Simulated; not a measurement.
# Zn started in the widest void in zincblende AlAs, 65 atoms, charge +2, part 2 of 2

PAW.

### Step 4. The band

in.yaml

```yaml
crystal:
  lattice:
    - [11.348197, 0.000000, 0.000000]
    - [0.000000, 11.348197, 0.000000]
    - [0.000000, 0.000000, 11.348197]
  atoms:
    - { symbol: Al, position: [0.998801, 0.999235, 0.998868] }
    - { symbol: Al, position: [0.998025, 0.998445, 0.497941] }
    - { symbol: Al, position: [0.998008, 0.498271, 0.998102] }
    - { symbol: Al, position: [0.000573, 0.501465, 0.501109] }
    - { symbol: Al, position: [0.497855, 0.998450, 0.998133] }
    - { symbol: Al, position: [0.501046, 0.000985, 0.501096] }
    - { symbol: Al, position: [0.501046, 0.501464, 0.000624] }
    - { symbol: Al, position: [0.510926, 0.511274, 0.510983] }
    - { symbol: Al, position: [0.247722, 0.248130, 0.999773] }
    - { symbol: Al, position: [0.241181, 0.241551, 0.508188] }
    - { symbol: Al, position: [0.250715, 0.751686, 0.997996] }
    - { symbol: Al, position: [0.248365, 0.749802, 0.501665] }
    - { symbol: Al, position: [0.751227, 0.251151, 0.998025] }
    - { symbol: Al, position: [0.749404, 0.248810, 0.501629] }
    - { symbol: Al, position: [0.750300, 0.750720, 0.999741] }
    - { symbol: Al, position: [0.752614, 0.753047, 0.498507] }
    - { symbol: Al, position: [0.247731, 0.000124, 0.247799] }
    - { symbol: Al, position: [0.250737, 0.998382, 0.751299] }
    - { symbol: Al, position: [0.241132, 0.508584, 0.241148] }
    - { symbol: Al, position: [0.248388, 0.501995, 0.749460] }
    - { symbol: Al, position: [0.751222, 0.998404, 0.250788] }
    - { symbol: Al, position: [0.750299, 0.000097, 0.750359] }
    - { symbol: Al, position: [0.749404, 0.501973, 0.248471] }
    - { symbol: Al, position: [0.752617, 0.498895, 0.752667] }
    - { symbol: Al, position: [0.999706, 0.248097, 0.247758] }
    - { symbol: Al, position: [0.997953, 0.251177, 0.751343] }
    - { symbol: Al, position: [0.997938, 0.751718, 0.250824] }
    - { symbol: Al, position: [0.999655, 0.750720, 0.750370] }
    - { symbol: Al, position: [0.508081, 0.241662, 0.241321] }
    - { symbol: Al, position: [0.501585, 0.248774, 0.749464] }
    - { symbol: Al, position: [0.501590, 0.749795, 0.248413] }
    - { symbol: Al, position: [0.498441, 0.753071, 0.752715] }
    - { symbol: As, position: [0.123610, 0.123998, 0.123656] }
    - { symbol: As, position: [0.119240, 0.119685, 0.629774] }
    - { symbol: As, position: [0.119202, 0.630168, 0.119299] }
    - { symbol: As, position: [0.124184, 0.625929, 0.625598] }
    - { symbol: As, position: [0.629632, 0.119734, 0.119367] }
    - { symbol: As, position: [0.625525, 0.124615, 0.625562] }
    - { symbol: As, position: [0.625541, 0.625906, 0.124256] }
    - { symbol: As, position: [0.632865, 0.633341, 0.632961] }
    - { symbol: As, position: [0.374271, 0.374731, 0.127428] }
    - { symbol: As, position: [0.375581, 0.375999, 0.622322] }
    - { symbol: As, position: [0.374757, 0.874853, 0.126055] }
    - { symbol: As, position: [0.375105, 0.875424, 0.623834] }
    - { symbol: As, position: [0.874455, 0.375172, 0.126051] }
    - { symbol: As, position: [0.875006, 0.375530, 0.623844] }
    - { symbol: As, position: [0.874810, 0.875268, 0.124868] }
    - { symbol: As, position: [0.875561, 0.875984, 0.625651] }
    - { symbol: As, position: [0.374274, 0.127786, 0.374368] }
    - { symbol: As, position: [0.374777, 0.126388, 0.874527] }
    - { symbol: As, position: [0.375585, 0.622680, 0.375655] }
    - { symbol: As, position: [0.375097, 0.624200, 0.875074] }
    - { symbol: As, position: [0.874461, 0.126386, 0.374840] }
    - { symbol: As, position: [0.874818, 0.125229, 0.874891] }
    - { symbol: As, position: [0.875011, 0.624200, 0.375172] }
    - { symbol: As, position: [0.875567, 0.626002, 0.875641] }
    - { symbol: As, position: [0.127365, 0.374711, 0.374322] }
    - { symbol: As, position: [0.125991, 0.375202, 0.874544] }
    - { symbol: As, position: [0.125995, 0.874882, 0.374860] }
    - { symbol: As, position: [0.124790, 0.875264, 0.874867] }
    - { symbol: As, position: [0.622243, 0.376030, 0.375689] }
    - { symbol: As, position: [0.623776, 0.375530, 0.875046] }
    - { symbol: As, position: [0.623769, 0.875412, 0.375149] }
    - { symbol: As, position: [0.625589, 0.876015, 0.875662] }
    - { symbol: Zn, position: [0.376716, 0.377574, 0.377038] }
  symmetry: { detect: false }
kpoints:
  mp_grid: { grid: [1, 1, 1], shift: [0.25, 0.25, 0.25] }
hamiltonian:
  xc: pbesol
total_charge: 2
scf:
  occupations: { method: fermi_dirac, width: 0.01 }
neb:
  images: 5
  f_tol: 0.06
  max_iterations: 90
  relax_end_points: true
  final_atoms:
    - { symbol: Al, position: [0.998801, 0.999235, 0.998868] }
    - { symbol: Al, position: [0.998025, 0.998445, 0.497941] }
    - { symbol: Al, position: [0.998008, 0.498271, 0.998102] }
    - { symbol: Al, position: [0.000573, 0.501465, 0.501109] }
    - { symbol: Al, position: [0.497855, 0.998450, 0.998133] }
    - { symbol: Al, position: [0.501046, 0.000985, 0.501096] }
    - { symbol: Al, position: [0.501046, 0.501464, 0.000624] }
    - { symbol: Al, position: [0.510926, 0.511274, 0.510983] }
    - { symbol: Al, position: [0.247722, 0.248130, 0.999773] }
    - { symbol: Al, position: [0.241181, 0.241551, 0.508188] }
    - { symbol: Al, position: [0.250715, 0.751686, 0.997996] }
    - { symbol: Al, position: [0.248365, 0.749802, 0.501665] }
    - { symbol: Al, position: [0.751227, 0.251151, 0.998025] }
    - { symbol: Al, position: [0.749404, 0.248810, 0.501629] }
    - { symbol: Al, position: [0.750300, 0.750720, 0.999741] }
    - { symbol: Al, position: [0.752614, 0.753047, 0.498507] }
    - { symbol: Al, position: [0.247731, 0.000124, 0.247799] }
    - { symbol: Al, position: [0.250737, 0.998382, 0.751299] }
    - { symbol: Al, position: [0.241132, 0.508584, 0.241148] }
    - { symbol: Al, position: [0.248388, 0.501995, 0.749460] }
    - { symbol: Al, position: [0.751222, 0.998404, 0.250788] }
    - { symbol: Al, position: [0.750299, 0.000097, 0.750359] }
    - { symbol: Al, position: [0.749404, 0.501973, 0.248471] }
    - { symbol: Al, position: [0.752617, 0.498895, 0.752667] }
    - { symbol: Al, position: [0.999706, 0.248097, 0.247758] }
    - { symbol: Al, position: [0.997953, 0.251177, 0.751343] }
    - { symbol: Al, position: [0.997938, 0.751718, 0.250824] }
    - { symbol: Al, position: [0.999655, 0.750720, 0.750370] }
    - { symbol: Al, position: [0.508081, 0.241662, 0.241321] }
    - { symbol: Al, position: [0.501585, 0.248774, 0.749464] }
    - { symbol: Al, position: [0.501590, 0.749795, 0.248413] }
    - { symbol: Al, position: [0.498441, 0.753071, 0.752715] }
    - { symbol: As, position: [0.123610, 0.123998, 0.123656] }
    - { symbol: As, position: [0.119240, 0.119685, 0.629774] }
    - { symbol: As, position: [0.119202, 0.630168, 0.119299] }
    - { symbol: As, position: [0.124184, 0.625929, 0.625598] }
    - { symbol: As, position: [0.629632, 0.119734, 0.119367] }
    - { symbol: As, position: [0.625525, 0.124615, 0.625562] }
    - { symbol: As, position: [0.625541, 0.625906, 0.124256] }
    - { symbol: As, position: [0.632865, 0.633341, 0.632961] }
    - { symbol: As, position: [0.374271, 0.374731, 0.127428] }
    - { symbol: As, position: [0.375581, 0.375999, 0.622322] }
    - { symbol: As, position: [0.374757, 0.874853, 0.126055] }
    - { symbol: As, position: [0.375105, 0.875424, 0.623834] }
    - { symbol: As, position: [0.874455, 0.375172, 0.126051] }
    - { symbol: As, position: [0.875006, 0.375530, 0.623844] }
    - { symbol: As, position: [0.874810, 0.875268, 0.124868] }
    - { symbol: As, position: [0.875561, 0.875984, 0.625651] }
    - { symbol: As, position: [0.374274, 0.127786, 0.374368] }
    - { symbol: As, position: [0.374777, 0.126388, 0.874527] }
    - { symbol: As, position: [0.375585, 0.622680, 0.375655] }
    - { symbol: As, position: [0.375097, 0.624200, 0.875074] }
    - { symbol: As, position: [0.874461, 0.126386, 0.374840] }
    - { symbol: As, position: [0.874818, 0.125229, 0.874891] }
    - { symbol: As, position: [0.875011, 0.624200, 0.375172] }
    - { symbol: As, position: [0.875567, 0.626002, 0.875641] }
    - { symbol: As, position: [0.127365, 0.374711, 0.374322] }
    - { symbol: As, position: [0.125991, 0.375202, 0.874544] }
    - { symbol: As, position: [0.125995, 0.874882, 0.374860] }
    - { symbol: As, position: [0.124790, 0.875264, 0.874867] }
    - { symbol: As, position: [0.622243, 0.376030, 0.375689] }
    - { symbol: As, position: [0.623776, 0.375530, 0.875046] }
    - { symbol: As, position: [0.623769, 0.875412, 0.375149] }
    - { symbol: As, position: [0.625589, 0.876015, 0.875662] }
    - { symbol: Zn, position: [0.251716, 0.502574, 0.502038] }
```

Launch:

```bash
dft run in.yaml --threads 8 --pin off --max-ram 118750MiB --runs-dir r --events-out ev --progress --plain --backend cuda --devices 0, --max-vram 170GiB
```

The log of this run was not kept. Its report gave:

```csv
item,value
plane waves,28425
k points,1
bands,358
electrons,586
SCF iterations of the last step,5
free energy (eV),-174123.2173
E at zero smearing (eV),-174123.2173
Fermi energy (eV),6.744
largest force (eV/Å),0.006 on atom 65
```

Wall time 24 s (1 × NVIDIA GB200 with 8 threads of Arm Neoverse-V2, shared host); peak host memory 3 GiB.

Images of the final band:

```csv
image,path (Å),energy (eV),Zn65: x,y,z (Å)
0,0.00,0.000,4.275,4.285,4.279
1,0.47,0.044,4.044,4.492,4.488
2,0.93,0.089,3.780,4.741,4.737
3,1.38,0.044,3.528,4.986,4.982
4,1.82,-0.090,3.274,5.231,5.227
5,2.26,-0.314,3.025,5.473,5.469
6,2.71,-0.426,2.823,5.664,5.660
```

At the highest image the nearest atoms to Zn65 are As51 at 2.48 Å, As42 at 2.48 Å, As57 at 2.49 Å, Al19 at 2.56 Å, Al10 at 2.56 Å.

The barrier read from these images is 0.09 eV, at the single k point (¼, ¼, ¼) in a cell of 65 atoms.

### Step 5. Single point with HSE06

in.yaml

```yaml
crystal:
  lattice:
    - [11.348197, 0.000000, 0.000000]
    - [0.000000, 11.348197, 0.000000]
    - [0.000000, 0.000000, 11.348197]
  atoms:
    - { symbol: Al, position: [0.998475, 0.999038, 0.998679] }
    - { symbol: Al, position: [0.998048, 0.997804, 0.498253] }
    - { symbol: Al, position: [0.998047, 0.498611, 0.997444] }
    - { symbol: Al, position: [0.999542, 0.501789, 0.501432] }
    - { symbol: Al, position: [0.499568, 0.001610, 0.001251] }
    - { symbol: Al, position: [0.500010, 0.998962, 0.499494] }
    - { symbol: Al, position: [0.500010, 0.499852, 0.998606] }
    - { symbol: Al, position: [0.518916, 0.510206, 0.509854] }
    - { symbol: Al, position: [0.249946, 0.249328, 0.997872] }
    - { symbol: Al, position: [0.241204, 0.232726, 0.508416] }
    - { symbol: Al, position: [0.250445, 0.752134, 0.997973] }
    - { symbol: Al, position: [0.248318, 0.751209, 0.502087] }
    - { symbol: Al, position: [0.747957, 0.250068, 0.001121] }
    - { symbol: Al, position: [0.751576, 0.249920, 0.499486] }
    - { symbol: Al, position: [0.750750, 0.750924, 0.999352] }
    - { symbol: Al, position: [0.752781, 0.752664, 0.499009] }
    - { symbol: Al, position: [0.249946, 0.998229, 0.248970] }
    - { symbol: Al, position: [0.250444, 0.998334, 0.751775] }
    - { symbol: Al, position: [0.241196, 0.508778, 0.232364] }
    - { symbol: Al, position: [0.248318, 0.502444, 0.750850] }
    - { symbol: Al, position: [0.747956, 0.001482, 0.249710] }
    - { symbol: Al, position: [0.750750, 0.999710, 0.750564] }
    - { symbol: Al, position: [0.751576, 0.499844, 0.249562] }
    - { symbol: Al, position: [0.752780, 0.499370, 0.752305] }
    - { symbol: Al, position: [0.999841, 0.242804, 0.242445] }
    - { symbol: Al, position: [0.995710, 0.252059, 0.753630] }
    - { symbol: Al, position: [0.995709, 0.753989, 0.251701] }
    - { symbol: Al, position: [0.000461, 0.750025, 0.749666] }
    - { symbol: Al, position: [0.498130, 0.252136, 0.251780] }
    - { symbol: Al, position: [0.506755, 0.243787, 0.749308] }
    - { symbol: Al, position: [0.506755, 0.749667, 0.243428] }
    - { symbol: Al, position: [0.497988, 0.755037, 0.754679] }
    - { symbol: As, position: [0.127710, 0.121624, 0.121266] }
    - { symbol: As, position: [0.116006, 0.119092, 0.632964] }
    - { symbol: As, position: [0.116003, 0.633327, 0.118729] }
    - { symbol: As, position: [0.125340, 0.625008, 0.624650] }
    - { symbol: As, position: [0.622064, 0.127754, 0.127394] }
    - { symbol: As, position: [0.628056, 0.122332, 0.621703] }
    - { symbol: As, position: [0.628056, 0.622061, 0.121973] }
    - { symbol: As, position: [0.632533, 0.635564, 0.635204] }
    - { symbol: As, position: [0.372970, 0.376403, 0.124568] }
    - { symbol: As, position: [0.376893, 0.374401, 0.626892] }
    - { symbol: As, position: [0.375882, 0.873928, 0.125342] }
    - { symbol: As, position: [0.374938, 0.875674, 0.624687] }
    - { symbol: As, position: [0.875751, 0.374437, 0.125046] }
    - { symbol: As, position: [0.875037, 0.375660, 0.624239] }
    - { symbol: As, position: [0.872743, 0.877370, 0.125161] }
    - { symbol: As, position: [0.875857, 0.875345, 0.625876] }
    - { symbol: As, position: [0.372971, 0.124922, 0.376043] }
    - { symbol: As, position: [0.375882, 0.125702, 0.873570] }
    - { symbol: As, position: [0.376894, 0.627255, 0.374044] }
    - { symbol: As, position: [0.374939, 0.625044, 0.875315] }
    - { symbol: As, position: [0.875751, 0.125406, 0.374079] }
    - { symbol: As, position: [0.872744, 0.125519, 0.877010] }
    - { symbol: As, position: [0.875038, 0.624596, 0.375301] }
    - { symbol: As, position: [0.875856, 0.626236, 0.874986] }
    - { symbol: As, position: [0.122995, 0.373028, 0.372671] }
    - { symbol: As, position: [0.125709, 0.375292, 0.874536] }
    - { symbol: As, position: [0.125708, 0.874894, 0.374934] }
    - { symbol: As, position: [0.124484, 0.874987, 0.874627] }
    - { symbol: As, position: [0.625310, 0.377202, 0.376844] }
    - { symbol: As, position: [0.624579, 0.375015, 0.873871] }
    - { symbol: As, position: [0.624579, 0.874229, 0.374655] }
    - { symbol: As, position: [0.625500, 0.877801, 0.877442] }
    - { symbol: Zn, position: [0.333102, 0.417802, 0.417429] }
  symmetry: { detect: false }
kpoints:
  mp_grid: { grid: [1, 1, 1], shift: [0.25, 0.25, 0.25] }
hamiltonian:
  xc: hse06
total_charge: 2
scf:
  occupations: { method: fermi_dirac, width: 0.01 }
output:
  forces: true
  eigenvalues: true
  populations: true
  charged_corrections: { epsilon: 10.1 }
  eigenstates: { kpoints: [[0.25, 0.25, 0.25]], e_range: [-6.0, 6.0], localisation: true }
```

Launch:

```bash
dft run in.yaml --threads 8 --pin off --max-ram 118750MiB --runs-dir r --events-out ev --progress --plain --backend cuda --devices 0, --max-vram 170GiB
```

From the report of the run (the log itself wasn't saved):

```csv
item,value
plane waves,28425
k points,1
bands,358
electrons,586
SCF iterations,22
outer exchange loops,2
free energy (eV),-176013.5967
E at zero smearing (eV),-176013.5967
Fermi energy (eV),6.749
largest force (eV/Å),0.119 on atom 10
monopole term (eV),0.713
```

Run time: 25 s. Hardware: 1 × NVIDIA GB200 with 8 threads of Arm Neoverse-V2, shared host; peak host memory 4.4 GiB.

At the single k point (¼, ¼, ¼) the filled levels end at 5.804 eV and the empty ones begin at 7.692 eV, a spacing of 1.89 eV.

Frontier states and how far they spread:

```csv
level (eV),spin,filling,atoms sharing it,main element,its share,largest atom
-0.36,both,2.00,45.8,As,0.70,–
-0.35,both,2.00,45.1,As,0.71,–
-0.33,both,2.00,48.2,As,0.71,–
-0.01,both,2.00,52.1,As,0.73,–
0.00,both,2.00,52.1,As,0.73,–
1.89,both,0.00,13.7,Al,0.39,Zn65 (0.24)
```

### Step 6. What came out

This closing draws on all 2 parts.

| level | time | top filled to lowest empty (eV) |
| --- | --- | --- |
| PBEsol, relaxation | 5.8 s (GPU) | 0.94 |
| HSE06 | 24 s (GPU) | 1.68 |
| HSE06, at the band's top | 25 s (GPU) | 1.89 |

| quantity | value |
| --- | --- |
| relaxation | 5 recorded steps, 1.26 eV gained |
| largest shift | 0.23 Å (Al8) |
| barrier forwards, backwards | 0.09, 0.52 eV |
| jump | Zn by 2.43 Å |
| band iterations | 5 |
| top less start by HSE06 | 0.10 eV |

**In words.** The relaxation lowers the energy by 1.26 eV; the largest shift is 0.23 Å (Al8). The cell's size and k points aren't converged for it. The top is a first-order saddle. On the same two geometries HSE06 gives 0.10 eV. At the same k points, PBEsol gives a spacing 0.73 eV smaller than the 1.68 eV of HSE06. In a defect cell this spacing can involve defect levels, so it need not be the gap. Spin–orbit coupling is left out, which matters for the band edges of the heavier elements here.
